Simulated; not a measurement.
# CH3BOSe: comparison of dispersion corrections, by script

A script is to give a comparison of dispersion corrections; the system is CH3BOSe. SMILES: B[Se]C=O.

All numbers are computed with an electronic-structure code through its Python package. The levels of theory stand in the script.

## (1) Starting point

Bond lengths: B1–Se2 1.959 Å, Se2–C3 1.918 Å, C3–O4 1.144 Å, B1–H5 1.236 Å, B1–H6 1.199 Å, C3–H7 1.135 Å. Angles: B1–Se2–C3 89.4°, Se2–B1–H5 120.8°, Se2–B1–H6 124.1°, H5–B1–H6 115.1°, Se2–C3–O4 124.1°, Se2–C3–H7 118.0°, O4–C3–H7 117.8°.

No structure file is read: the coordinates are typed or built in the script.

## (2) The code

disp_ch3bose.py reads:

```python
import dft as az

geometry_ang = [
    ("B", (-0.5296, 1.2216, 0.1723)),
    ("Se", (0.004, -0.209, 1.3997)),
    ("C", (0.556, -1.2656, -0.1029)),
    ("O", (-0.1048, -2.0467, -0.6158)),
    ("H", (-1.6749, 1.2642, -0.29)),
    ("H", (0.1822, 2.1317, -0.1491)),
    ("H", (1.6282, -1.1641, -0.4599)),
]
molecule = az.Crystal.molecule()
for symbol, xyz in geometry_ang:
    molecule = molecule.atom(symbol, xyz)

job = molecule.calculation().basis(gaussian="def2-SVP")
for name in ["revpbe", "r2scan"]:
    for correction in ("d3bj", "d4"):
        r = job.functional(name, dispersion=correction).run(threads=1, pin="off").report
        print(f"{name:8s} {correction:5s} total {r['free_energy_ev']:.5f} eV, of which dispersion {1000 * r['dispersion']['energy']['ev']:.2f} meV")
```

## (3) Launch

Started as:

```console
$ python disp_ch3bose.py
```

Standard output:

```text
revpbe   d3bj  total -69140.21889 eV, of which dispersion -349.99 meV
revpbe   d4    total -69140.29091 eV, of which dispersion -422.02 meV
DeckWarning: the engine holds no damping parameters fitted to this dispersion correction and functional, so the run takes those fitted to r2scan beside the three-body term, which d3bj leaves out (hamiltonian.dispersion, under Limitations)
r2scan   d3bj  total -69143.96721 eV, of which dispersion -37.83 meV
r2scan   d4    total -69143.96146 eV, of which dispersion -32.08 meV
```

(Warnings from the package without file and line.)

Wall time 12 s (1 thread of Arm Neoverse V1, shared host); peak memory 0.2 GiB.

## (4) The runs side by side

From the records of these 4 runs:

```tsv
run	functional	dispersion	energy (eV)	SCF cycles	CPU time (s)
1	revpbe	d3bj	-69140.2189	17	1.7
2	revpbe	d4	-69140.2909	17	1.6
3	r2scan	d3bj	-69143.9672	17	4.1
4	r2scan	d4	-69143.9615	17	4.1
```

Totals under unlike functionals or potentials can't be compared directly.

## (5) Results

```
         quantity                  value
dispersion energy  -422.02 to -32.08 meV
    runs compared                      4
```

In words: The dispersion term depends on the functional it is damped for, so it isn't a property of the molecule alone. All 4 runs converged. Reading the output:
- The geometry is a force-field or estimated start, not a minimum of this method, and the basis set is short of its limit. D4 holds the three-body term, and d3bj doesn't.
- A dispersion term here runs with damping parameters fitted for another variant or functional.
